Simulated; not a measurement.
# Be4I: a trial structure relaxed, part 2 of 2

Where does this trial cell of Be4I go when cell and atoms are let free?

DFT PBE, scalar-relativistic, plane waves, PAW. Earlier steps stand in the parts before.

### Step 4. Coarse relaxation, continued

The end of the coarse run is made exact in the group found at a tolerance of 0.06 Å and reduced to its primitive cell.

The input, input.yaml:

```yaml
crystal:
  lattice:
    - [3.3429750883, 0.0, 0.0]
    - [0.0, 3.3429750883, 0.0]
    - [0.0, 0.0, 6.8501719077]
  atoms:
    - { symbol: Be, position: [0.5, 0.0, 0.3393699035] }
    - { symbol: Be, position: [0.0, 0.5, 0.6606300965] }
    - { symbol: Be, position: [0.5, 0.0, 0.6606300965] }
    - { symbol: Be, position: [0.0, 0.5, 0.3393699035] }
    - { symbol: I, position: [0.0, 0.0, 0.0] }
basis:
  ecutwfc: 420
kpoints:
  mp_grid: { grid: [6, 6, 4] }
hamiltonian:
  xc: pbe
scf:
  occupations: { method: gaussian, width: 0.1 }
  lower_state_search: "off"
output:
  forces: true
  stress: true
  eigenvalues: true
relax:
  adjacent_minimum: "off"
  f_tol: 0.04
  max_steps: 70
  cell: { stress_tol: 0.4 }
```

Command:

```console
$ dft run input.yaml --threads 1 --pin off --max-ram 2048MiB --backend cpu --events-out ev --progress --plain --runs-dir out
```

The program printed (excerpt; [...] marks lines left out):

```text
[...]
relax step   4: F+E_penalty+E_count = -7879.00852676 eV  Δ(F+E_penalty+E_count) = +2.052e-4 eV  max|allowed force component| = 8.604e-3 eV/Å  Δτ_max = 0.0000 Å  P = -0.016 GPa  Ω = 75.165 Å³  stress off target by 4.54e-2 GPa  SCF on the basis re-selected at this cell (its energy is not [...]
SCF converged after 3 iterations
Free energy (F): -7879.008527 eV
[...]
E sigma→0 (E₀):  -7879.001459 eV
Entropy (-TS):   -0.014135 eV (-2.827 meV/atom)
Fermi energy:    7.439570 eV
[...]
--- Forces (eV/Å), atoms counted from 1 ---
  atom   1  Be     0.00000000     0.00000000    -0.00860374
  atom   2  Be    -0.00000000     0.00000000     0.00860374
  atom   3  Be     0.00000000     0.00000000     0.00860374
  atom   4  Be    -0.00000000     0.00000000    -0.00860374
  atom   5  I     -0.00000000    -0.00000000     0.00000000
[...]
--- Band table (eV; the first three rows and the last of 30) ---
  k-point 0: bands = ["-38.9622", "-38.9084", "-38.9084", "-38.7880", "-38.7647", "-7.8765", "-0.3887", "0.1104", "5.7429", "5.7429", "7.3979", "7.9788", "9.3760", "9.3760", "10.2585", "10.2585", "11.0778", "11.9459"]
[...]
--- Relaxed structure (3 steps of the walk, 2 accepted, 1 SCFs on fresh bases) ---
  F+E_penalty+E_count = -7879.00852676 eV   max|allowed force component| = 8.604e-3 eV/Å   (the final SCF, on the basis selected at the relaxed cell)
  cell:  # Å, volume = 75.1647 Å³
    - [3.3338439298776237, -7.581486743287873e-35, 0.0]
    - [-7.581486743287873e-35, 3.3338439298776237, 0.0]
    - [0.0, 0.0, 6.762749720476048]
  atoms:
    - { symbol: Be, position: [0.5, 0.0, 0.3364331083747517] }
    - { symbol: Be, position: [-1.9803869334837848e-36, 0.5, 0.6635668916252482] }
    - { symbol: Be, position: [0.5, 0.0, 0.6635668916252482] }
    - { symbol: Be, position: [-1.9803869334837848e-36, 0.5, 0.3364331083747517] }
    - { symbol: I, position: [6.121195976222609e-36, -9.00175878856266e-37, 0.0] }
```

Run time: 10 s. Hardware: 1 thread of Arm Neoverse V2, shared host; peak memory 0.35 GiB.

### Step 5. Final relaxation

The end of the coarse run is made exact in the group found at a tolerance of 0.06 Å and reduced to its primitive cell.

The input, input.yaml:

```yaml
crystal:
  lattice:
    - [3.3338439299, 0.0, 0.0]
    - [0.0, 3.3338439299, 0.0]
    - [0.0, 0.0, 6.7627497205]
  atoms:
    - { symbol: Be, position: [0.5, 0.0, 0.3364331084] }
    - { symbol: Be, position: [0.0, 0.5, 0.6635668916] }
    - { symbol: Be, position: [0.5, 0.0, 0.6635668916] }
    - { symbol: Be, position: [0.0, 0.5, 0.3364331084] }
    - { symbol: I, position: [0.0, 0.0, 0.0] }
basis:
  ecutwfc: 420
kpoints:
  mp_grid: { grid: [12, 12, 6] }
hamiltonian:
  xc: pbe
scf:
  occupations: { method: gaussian, width: 0.1 }
output:
  forces: true
  stress: true
  eigenvalues: true
relax:
  adjacent_minimum: "off"
  f_tol: 0.01
  max_steps: 80
  cell: { stress_tol: 0.05 }
```

Command:

```console
$ dft run input.yaml --threads 1 --pin off --max-ram 2048MiB --backend cpu --events-out ev --progress --plain --runs-dir out
```

The program printed:

```text
Warning: RAYON_NUM_THREADS=1 ignored (pool sized by the plan → 1); use --threads N
[... 9 set-up lines as earlier in the session ...]
Crystal: 5 atoms, lattice volume = 75.165 Å³
Basis set: ecut = 420 eV, 1455 PW (Γ), exchange–correlation on 48×48×96 points (8 copies of the dense FFT grid, shifted against one another)
Bands: 18, of which v1, the nominal top of the filled ones, is band 13 counted from 1 (12 counted from 0)
[... 1 set-up line as earlier in the session ...]
Space group: P4/mmm (ITA 123), of the structure as read, at distance tolerance 4.2e-5 Å
k-points: 112 of 864
[... 8 set-up lines as earlier in the session ...]
SCF iter   1: F=—  HF=-7879.090720 eV  |F-HF|=—  |Δ(HF+E_count)|=         —  Δρ=3.35e-3  dr2=3.84e-2  ethr=1.77e-3  ⟨swp⟩=7.8  Hψ=11501  notcnv=0
preconditioner: auto → Kerker (q_TF=auto, 2.271 Å⁻¹)  [metal: Δε(μ)=0.016 eV  Ē_g=7.982 eV  σ=0.100 eV  W_gap=0.09  n_scr=16 (ndim 8)  ℏωp=16.6 eV  f_vac=0.000  D(μ)=2.12/eV (n_scr^D=16)]
SCF iter   2: F=—  HF=-7879.086018 eV  |F-HF|=—  |Δ(HF+E_count)|=   4.70e-3  Δρ=2.08e-3  dr2=1.69e-2  ethr=1.54e-4  ⟨swp⟩=1.3  Hψ=2943  notcnv=0  defer=2
SCF iter   3: F=—  HF=-7879.082941 eV  |F-HF|=—  |Δ(HF+E_count)|=   3.08e-3  Δρ=4.19e-4  dr2=2.59e-4  ethr=6.77e-5  ⟨swp⟩=2.0  Hψ=2218  notcnv=0  defer=2
SCF iter   4: F=—  HF=-7879.082884 eV  |F-HF|=—  |Δ(HF+E_count)|=   5.75e-5  Δρ=1.68e-4  dr2=6.00e-5  ethr=1.04e-6  ⟨swp⟩=2.0  Hψ=3101  notcnv=0  defer=2
SCF iter   5: F=—  HF=-7879.082712 eV  |F-HF|=—  |Δ(HF+E_count)|=   1.72e-4  Δρ=6.06e-5  dr2=4.88e-6  ethr=2.40e-7  ⟨swp⟩=2.6  Hψ=3081  notcnv=0  defer=2
SCF iter   6: F=—  HF=-7879.082712 eV  |F-HF|=—  |Δ(HF+E_count)|=   8.59e-7  Δρ=1.77e-5  dr2=3.64e-7  ethr=1.95e-8  ⟨swp⟩=2.0  Hψ=3171  notcnv=0  defer=2
SCF iter   7: F=-7879.082713 eV  HF=-7879.082713 eV  |F-HF|=4.84e-9  |Δ(HF+E_count)|=   3.51e-7  Δρ=3.34e-6  dr2=1.10e-8  ethr=4.00e-10  ⟨swp⟩=8.7  Hψ=9892  notcnv=0
SCF 1 converged in 7 iterations: F = -7879.082713 eV  dr2 = 1.10e-8
relax step   1: F+E_penalty+E_count = -7879.08271277 eV  Δ(F+E_penalty+E_count) = +0.000e0 eV  max|allowed force component| = 2.163e-2 eV/Å  Δτ_max = 0.0000 Å  P = +0.230 GPa  Ω = 75.165 Å³  (7 SCF iters, dr2 threshold 1.00e-7 eV, accepted)
Crystal: 5 atoms, lattice volume = 75.839 Å³
Basis set: ecut = 420 eV, 1487 PW (Γ), exchange–correlation on 48×48×96 points (8 copies of the dense FFT grid, shifted against one another)
[... 2 set-up lines as earlier in the session ...]
iter 1 solved again at ethr=4.60e-5 eV; its pass at ethr=3.10e-3 eV (dr2=1.15e-2 eV) is discarded
SCF iter   1: F=—  HF=-7879.086195 eV  |F-HF|=—  |Δ(HF+E_count)|=         —  Δρ=1.67e-3  dr2=1.18e-2  ethr=4.60e-5  ⟨swp⟩=1.2  Hψ=13257  notcnv=0
preconditioner: auto → Kerker (q_TF=auto, 2.268 Å⁻¹)  [metal: Δε(μ)=0.003 eV  Ē_g=7.957 eV  σ=0.100 eV  W_gap=0.02  n_scr=16 (ndim 8)  ℏωp=16.5 eV  f_vac=0.000  D(μ)=1.95/eV (n_scr^D=16)]
SCF iter   2: F=—  HF=-7879.084584 eV  |F-HF|=—  |Δ(HF+E_count)|=   1.61e-3  Δρ=1.00e-3  dr2=4.78e-3  ethr=4.60e-5  ⟨swp⟩=1.0  Hψ=2019  notcnv=0
SCF iter   3: F=—  HF=-7879.083549 eV  |F-HF|=—  |Δ(HF+E_count)|=   1.03e-3  Δρ=2.59e-4  dr2=1.33e-4  ethr=1.91e-5  ⟨swp⟩=1.9  Hψ=2291  notcnv=0
SCF iter   4: F=—  HF=-7879.083411 eV  |F-HF|=—  |Δ(HF+E_count)|=   1.38e-4  Δρ=1.15e-4  dr2=1.99e-5  ethr=5.33e-7  ⟨swp⟩=2.3  Hψ=2623  notcnv=0
SCF iter   5: F=—  HF=-7879.083411 eV  |F-HF|=—  |Δ(HF+E_count)|=   8.56e-7  Δρ=2.75e-5  dr2=1.11e-6  ethr=7.96e-8  ⟨swp⟩=2.3  Hψ=3160  notcnv=0
SCF iter   6: F=-7879.083411 eV  HF=-7879.083411 eV  |F-HF|=7.01e-8  |Δ(HF+E_count)|=   6.43e-7  Δρ=8.56e-6  dr2=8.58e-8  ethr=2.00e-9  ⟨swp⟩=6.8  Hψ=9385  notcnv=0
SCF 2 converged in 6 iterations: F = -7879.083411 eV  dr2 = 8.58e-8
relax step   2: F+E_penalty+E_count = -7879.08341126 eV  Δ(F+E_penalty+E_count) = -6.985e-4 eV  max|allowed force component| = 5.316e-2 eV/Å  Δτ_max = 0.0127 Å  P = -0.148 GPa  Ω = 75.839 Å³  energy of the carried Pulay correction = -1.062e-4 eV  (6 SCF iters, dr2 threshold 5.00e-7 eV, accepted)
Crystal: 5 atoms, lattice volume = 75.543 Å³
Basis set: ecut = 420 eV, 1463 PW (Γ), exchange–correlation on 48×48×96 points (8 copies of the dense FFT grid, shifted against one another)
iter 1 solved again at ethr=5.18e-6 eV; its pass at ethr=3.10e-3 eV (dr2=1.30e-3 eV) is discarded
SCF iter   1: F=—  HF=-7879.084982 eV  |F-HF|=—  |Δ(HF+E_count)|=         —  Δρ=6.81e-4  dr2=1.42e-3  ethr=5.18e-6  ⟨swp⟩=2.1  Hψ=13000  notcnv=0
preconditioner: auto → Kerker (q_TF=auto, 2.269 Å⁻¹)  [metal: Δε(μ)=0.022 eV  Ē_g=7.951 eV  σ=0.100 eV  W_gap=0.13  n_scr=16 (ndim 8)  ℏωp=16.5 eV  f_vac=0.000  D(μ)=2.05/eV (n_scr^D=16)]
SCF iter   2: F=—  HF=-7879.084753 eV  |F-HF|=—  |Δ(HF+E_count)|=   2.29e-4  Δρ=4.05e-4  dr2=5.52e-4  ethr=5.18e-6  ⟨swp⟩=1.0  Hψ=2016  notcnv=0
SCF iter   3: F=—  HF=-7879.084612 eV  |F-HF|=—  |Δ(HF+E_count)|=   1.41e-4  Δρ=9.49e-5  dr2=1.89e-5  ethr=2.21e-6  ⟨swp⟩=2.0  Hψ=2347  notcnv=0
SCF iter   4: F=—  HF=-7879.084469 eV  |F-HF|=—  |Δ(HF+E_count)|=   1.42e-4  Δρ=4.26e-5  dr2=2.80e-6  ethr=7.55e-8  ⟨swp⟩=2.4  Hψ=2656  notcnv=0
SCF iter   5: F=-7879.084469 eV  HF=-7879.084469 eV  |F-HF|=5.47e-8  |Δ(HF+E_count)|=   1.59e-7  Δρ=9.00e-6  dr2=1.27e-7  ethr=7.07e-10  ⟨swp⟩=4.6  Hψ=10581  notcnv=0
SCF 3 converged in 5 iterations: F = -7879.084469 eV  dr2 = 1.27e-7
relax step   3: F+E_penalty+E_count = -7879.08446905 eV  Δ(F+E_penalty+E_count) = -1.058e-3 eV  max|allowed force component| = 1.337e-2 eV/Å  Δτ_max = 0.0067 Å  P = +0.012 GPa  Ω = 75.543 Å³  energy of the carried Pulay correction = -5.971e-5 eV  (5 SCF iters, dr2 threshold 1.77e-7 eV, accepted)
Crystal: 5 atoms, lattice volume = 75.570 Å³
iter 1 solved again at ethr=2.05e-6 eV; its pass at ethr=3.10e-3 eV (dr2=5.14e-4 eV) is discarded
SCF iter   1: F=—  HF=-7879.084825 eV  |F-HF|=—  |Δ(HF+E_count)|=         —  Δρ=4.02e-4  dr2=5.19e-4  ethr=2.05e-6  ⟨swp⟩=2.2  Hψ=11895  notcnv=0
preconditioner: auto → Kerker (q_TF=auto, 2.269 Å⁻¹)  [metal: Δε(μ)=0.023 eV  Ē_g=7.963 eV  σ=0.100 eV  W_gap=0.13  n_scr=16 (ndim 8)  ℏωp=16.5 eV  f_vac=0.000  D(μ)=2.03/eV (n_scr^D=16)]
SCF iter   2: F=—  HF=-7879.084756 eV  |F-HF|=—  |Δ(HF+E_count)|=   6.88e-5  Δρ=2.40e-4  dr2=2.04e-4  ethr=2.05e-6  ⟨swp⟩=1.0  Hψ=2016  notcnv=0
SCF iter   3: F=—  HF=-7879.084711 eV  |F-HF|=—  |Δ(HF+E_count)|=   4.57e-5  Δρ=3.05e-5  dr2=1.94e-6  ethr=8.15e-7  ⟨swp⟩=2.0  Hψ=2280  notcnv=0
SCF iter   4: F=—  HF=-7879.084570 eV  |F-HF|=—  |Δ(HF+E_count)|=   1.41e-4  Δρ=1.17e-5  dr2=2.26e-7  ethr=7.74e-9  ⟨swp⟩=2.1  Hψ=2478  notcnv=0
SCF iter   5: F=-7879.084570 eV  HF=-7879.084570 eV  |F-HF|=1.37e-9  |Δ(HF+E_count)|=   3.80e-8  Δρ=2.96e-6  dr2=1.51e-8  ethr=1.43e-10  ⟨swp⟩=6.3  Hψ=8886  notcnv=0
SCF 4 converged in 5 iterations: F = -7879.084570 eV  dr2 = 1.51e-8
relax step   4: F+E_penalty+E_count = -7879.08456960 eV  Δ(F+E_penalty+E_count) = -1.006e-4 eV  max|allowed force component| = 3.684e-4 eV/Å  Δτ_max = 0.0022 Å  P = -0.016 GPa  Ω = 75.570 Å³  energy of the carried Pulay correction = -6.395e-5 eV  (5 SCF iters, dr2 threshold 3.56e-8 eV, accepted)
[... 1 set-up line as earlier in the session ...]
iter 1 solved again at ethr=6.43e-7 eV; its pass at ethr=3.10e-3 eV (dr2=1.61e-4 eV) is discarded
SCF iter   1: F=—  HF=-7879.084646 eV  |F-HF|=—  |Δ(HF+E_count)|=         —  Δρ=1.64e-4  dr2=4.35e-7  ethr=6.43e-7  ⟨swp⟩=3.0  Hψ=16347  notcnv=0
preconditioner: auto → Kerker (q_TF=auto, 2.269 Å⁻¹)  [metal: Δε(μ)=0.024 eV  Ē_g=7.960 eV  σ=0.100 eV  W_gap=0.13  n_scr=16 (ndim 8)  ℏωp=16.5 eV  f_vac=0.000  D(μ)=2.03/eV (n_scr^D=16)]
SCF iter   2: F=—  HF=-7879.084605 eV  |F-HF|=—  |Δ(HF+E_count)|=   4.07e-5  Δρ=8.30e-5  dr2=1.18e-7  ethr=1.74e-9  ⟨swp⟩=2.0  Hψ=2785  notcnv=0
SCF iter   3: F=—  HF=-7879.084638 eV  |F-HF|=—  |Δ(HF+E_count)|=   3.37e-5  Δρ=1.42e-6  dr2=2.47e-9  ethr=4.72e-10  ⟨swp⟩=1.1  Hψ=2027  notcnv=0
SCF iter   4: F=—  HF=-7879.084638 eV  |F-HF|=—  |Δ(HF+E_count)|=   3.68e-9  Δρ=5.43e-7  dr2=7.55e-10  ethr=9.90e-12  ⟨swp⟩=1.7  Hψ=2322  notcnv=0
SCF iter   5: F=-7879.084638 eV  HF=-7879.084638 eV  |F-HF|=1.09e-11  |Δ(HF+E_count)|=  2.17e-10  Δρ=1.81e-7  dr2=4.45e-11  ethr=1.00e-12  ⟨swp⟩=4.6  Hψ=9561  notcnv=0
SCF 5 converged in 5 iterations: F = -7879.084638 eV  dr2 = 4.45e-11
relax step   5: F+E_penalty+E_count = -7879.08463845 eV  Δ(F+E_penalty+E_count) = -6.885e-5 eV  max|allowed force component| = 3.345e-4 eV/Å  Δτ_max = 0.0000 Å  P = -0.016 GPa  Ω = 75.570 Å³  stress off target by 1.95e-2 GPa  SCF on the basis re-selected at this cell (its energy is not comparable with the rows above)  (5 SCF iters)
basis re-selected at this cell: Δ(F+E_penalty+E_count) = -6.885e-5 eV, ΔP = +0.000 GPa vs the last step (what re-selecting the basis moved, of the pressure what is left beyond the Pulay correction that the steps carried, after the strain that the cell walked since its last selection, with what the two solves' SCF thresholds leave and, on support functions, any second-order correction that the steps lacked; it is no measure of the basis error at this ecutwfc). This SCF's stress stands 1.95e-2 GPa from its target on what of the cell is left free (relax.cell.stress_tol is 5.00e-2 GPa) and its largest allowed force component is 3.35e-4 eV/Å (relax.f_tol is 1.00e-2 eV/Å): within both
SCF converged after 5 iterations
Free energy (F): -7879.084638 eV
Harris-Foulkes:  -7879.084638 eV  (|F-HF|=1.09e-11)
Internal energy: -7879.074504 eV  (E = F + TS)
E sigma→0 (E₀):  -7879.079571 eV
Entropy (-TS):   -0.010134 eV (-2.027 meV/atom)
Fermi energy:    7.457180 eV
--- Per-component energies (eV) ---
  E_band       = -353.943119
  E_kinetic    = 257.849959
  E_local      = -2467.215831  (includes V_loc(G=0)·N_el)
  E_nonlocal   = -72.428216
  E_hartree    = 1275.610032
  E_xc         = -201.699401
  E_vxc        = -204.826113  (∫ρ·V_xc dr)
  E_paw        = -5052.234285  (= ΣΔE_a)
  E_vpaw       = -418.542884  (= ΣTr[D̂ρ^β])
  E_aug_tail   = -0.000049  (compensation charges beyond the density's cutoff)
  E_ewald      = -1618.956715
  E_smearing   = -0.010134  (= −TS)
  E_closure    = 0.000000  (closes the sum)
  Σ components = -7879.084638   (vs F -7879.084638, Δ=0.00e0)
--- Forces (eV/Å), atoms counted from 1 ---
  atom   1  Be     0.00000000     0.00000000     0.00033454
  atom   2  Be    -0.00000000     0.00000000    -0.00033454
  atom   3  Be    -0.00000000    -0.00000000    -0.00033454
  atom   4  Be     0.00000000    -0.00000000     0.00033454
  atom   5  I      0.00000000    -0.00000000     0.00000000
  max |Σ_I F_I| component: 9.86e-32 eV/Å
--- Stress (GPa, compression-positive) ---
       -0.019503       0.000000       0.000000
        0.000000      -0.019503      -0.000000
        0.000000      -0.000000      -0.008216
  P = ⅓ Tr σ = -0.0157 GPa (-0.157 kbar)
--- Band table (eV; the first three rows and the last of 112) ---
  k-point 0: bands = ["-38.9521", "-38.8985", "-38.8985", "-38.7778", "-38.7548", "-7.8720", "-0.4070", "0.0253", "5.7894", "5.7894", "7.2195", "7.7695", "9.3062", "9.3062", "10.2121", "10.2121", "11.1249", "11.9612"]
  k-point 1: bands = ["-38.9521", "-38.8985", "-38.8985", "-38.7778", "-38.7548", "-7.8702", "-0.8146", "0.6293", "5.8171", "5.8171", "5.9062", "8.9636", "8.9636", "9.1230", "10.6324", "10.6324", "11.1353", "12.0355"]
  k-point 2: bands = ["-38.9521", "-38.8985", "-38.8985", "-38.7778", "-38.7548", "-7.8664", "-1.1654", "1.5324", "4.5197", "5.8770", "5.8770", "8.5508", "8.5508", "10.5372", "11.1571", "11.2201", "11.2201", "12.0647"]
  k-point 111: bands = ["-38.9428", "-38.9026", "-38.9026", "-38.7632", "-38.7503", "-5.5594", "1.5666", "1.5666", "2.0477", "4.3845", "5.7878", "5.7878", "6.0624", "6.9497", "7.1592", "8.7689", "8.7689", "10.7328"]
--- Relaxed structure (4 steps of the walk, 4 accepted, 1 SCFs on fresh bases) ---
  F+E_penalty+E_count = -7879.08463845 eV   max|allowed force component| = 3.345e-4 eV/Å   (the final SCF, on the basis selected at the relaxed cell)
  cell:  # Å, volume = 75.5699 Å³
    - [3.3280230139866203, 3.0428307601619113e-34, 1.4073085079090312e-33]
    - [3.0428307601619113e-34, 3.3280230139866203, -2.091946147611314e-34]
    - [2.5461240098102002e-33, -4.243542446056801e-34, 6.823008982976973]
  atoms:
    - { symbol: Be, position: [0.5, 3.249509024708049e-36, 0.33700639832275675] }
    - { symbol: Be, position: [8.162133927054117e-34, 0.5, 0.6629936016772432] }
    - { symbol: Be, position: [0.5, 3.249509024708028e-36, 0.6629936016772432] }
    - { symbol: Be, position: [8.595403171377564e-34, 0.5, 0.33700639832275675] }
    - { symbol: I, position: [-3.207084879791589e-33, 1.4442262332035775e-36, 5.9888171233555064e-58] }
```

Run time: 42 s. Hardware: 1 thread of Arm Neoverse V2, shared host; peak memory 0.42 GiB.

Relaxation path:

| step | E - E(step 1) (eV/cell) | largest force component (eV/Å) | pressure (GPa) | volume (Å³) |
| --- | --- | --- | --- | --- |
| 1 | 0.0000 | 0.0216 | 0.23 | 75.16 |
| 2 | -0.0007 | 0.0532 | -0.15 | 75.84 |
| 3 | -0.0018 | 0.0134 | 0.01 | 75.54 |
| 4 | -0.0019 | 0.0004 | -0.02 | 75.57 |
| 5 | -0.0019 | 0.0003 | -0.02 | 75.57 |

Step 1 is the start. Step 5 repeats the geometry before it on a plane-wave basis chosen anew for that cell, so its energy need not be comparable with the rows above.

|  | before | after | change |
| --- | --- | --- | --- |
| a (Å) | 3.334 | 3.328 | -0.2 % |
| b (Å) | 3.334 | 3.328 | -0.2 % |
| c (Å) | 6.763 | 6.823 | +0.9 % |
| volume (Å³/atom) | 15.03 | 15.11 | +0.5 % |
| shortest distance (Å) | 2.212 | 2.224 | +0.5 % |
| space group (0.01 Å) | P4/mmm | P4/mmm | same |

Forces and stress were held to the start's 16 operations: a distortion of lower symmetry was not tested.

### Step 6. The same system, input altered

Changes to input.yaml since step 5:

```diff
@@ -19,6 +19,7 @@
   occupations: { method: gaussian, width: 0.1 }
+  max_iter: 60
 output:
   forces: true
+  eigenvalues: true
   stress: true
-  eigenvalues: true
 relax:
@@ -28 +29,2 @@
   cell: { stress_tol: 0.05 }
+  max_displacement: 5.0
```

Command:

```console
$ dft run input.yaml --threads 1 --pin off --max-ram 2048MiB --backend cpu --events-out ev --progress --plain --runs-dir out
```

The program printed (excerpt; [...] marks lines left out):

```text
Warning: RAYON_NUM_THREADS=1 ignored (pool sized by the plan → 1); use --threads N
[...]
[... 4 set-up lines as earlier in the session ...]
[...]
Crystal: 5 atoms, lattice volume = 75.165 Å³
Basis set: ecut = 420 eV, 1455 PW (Γ), exchange–correlation on 48×48×96 points (8 copies of the dense FFT grid, shifted against one another)
Bands: 18, of which v1, the nominal top of the filled ones, is band 13 counted from 1 (12 counted from 0)
[... 2 set-up lines as earlier in the session ...]
k-points: 112 of 864
[...]
SCF iter   1: F=—  HF=-7879.090720 eV  |F-HF|=—  |Δ(HF+E_count)|=         —  Δρ=3.35e-3  dr2=3.84e-2  ethr=1.77e-3  ⟨swp⟩=7.8  Hψ=11501  notcnv=0
[...]
--- Relaxed structure (5 steps of the walk, 5 accepted, 1 SCFs on fresh bases) ---
  F+E_penalty+E_count = -7879.08463911 eV   max|allowed force component| = 3.215e-4 eV/Å   (the final SCF, on the basis selected at the relaxed cell)
  cell:  # Å, volume = 75.5558 Å³
    - [3.3277170502186455, 2.7385476841457202e-33, 4.145856910720604e-33]
    - [2.7385476841457202e-33, 3.3277170502186455, 1.6165038413360153e-33]
    - [8.10130830610844e-33, 3.279100981043892e-33, 6.822992190106884]
  atoms:
    - { symbol: Be, position: [0.5, 3.249509024708017e-36, 0.3370031474140303] }
    - { symbol: Be, position: [9.194072544897437e-34, 0.5, 0.6629968525859696] }
    - { symbol: Be, position: [0.5, 3.249509024707889e-36, 0.6629968525859696] }
    - { symbol: Be, position: [8.760804674936363e-34, 0.5, 0.3370031474140303] }
    - { symbol: I, position: [-3.2443611479979e-33, 1.4442262332035774e-36, 3.2063944912790432e-21] }
```

Wall time 48 s (1 thread of Arm Neoverse V2, shared host); peak memory 0.42 GiB.

### Step 7. Checking the result

The run converged and reported no error. That alone doesn't make the input a sound one.

In the input, relax.max_displacement is 5.0. What could go wrong: steps too long. No harm here: the energy lies within 1 meV an atom of the sound run's.

The way back: delete relax.max_displacement (the default then holds).

| run | ending | energy change | pressure (GPa) | gap (eV) | force (eV/Å) | cycles | time |
| --- | --- | --- | --- | --- | --- | --- | --- |
| step 5 | converged | 0 | 0.0 | 0.00 | 0.00 | - | 42 s |
| altered | converged | 0.0 meV/atom | 0.0 | 0.00 | 0.00 | - | 48 s |

The changed walk settings doesn't alter the result here (within 0.5 meV/atom).

### Step 8. What came out

The summary covers parts 1 to 2. Changes of volume or cell count from the first structure of part 1.

```
                              quantity                                                                      value
symmetry at the end (tolerance 0.05 Å)                                               space group P4/mmm (No. 123)
                     conventional cell  a = 3.328 Å, b = 3.328 Å, c = 6.823 Å, α = 90.00°, β = 90.00°, γ = 90.00°
                                volume                                                              15.11 Å³/atom
              energy over the elements                                                              +0.98 eV/atom
                       gap on the mesh                                                               none (metal)
```

What this shows: The space group P4/mmm (No. 123) is kept, and the volume per atom shrinks by 26.0 % from the first guess. With a positive formation energy it can't be a ground state. No finished test with a distortion of lower symmetry is shown, so the end may be a saddle point. The runs treat I without spin-orbit coupling. The final runs have no spin polarisation, so no magnetic state was tried and one may lie lower.
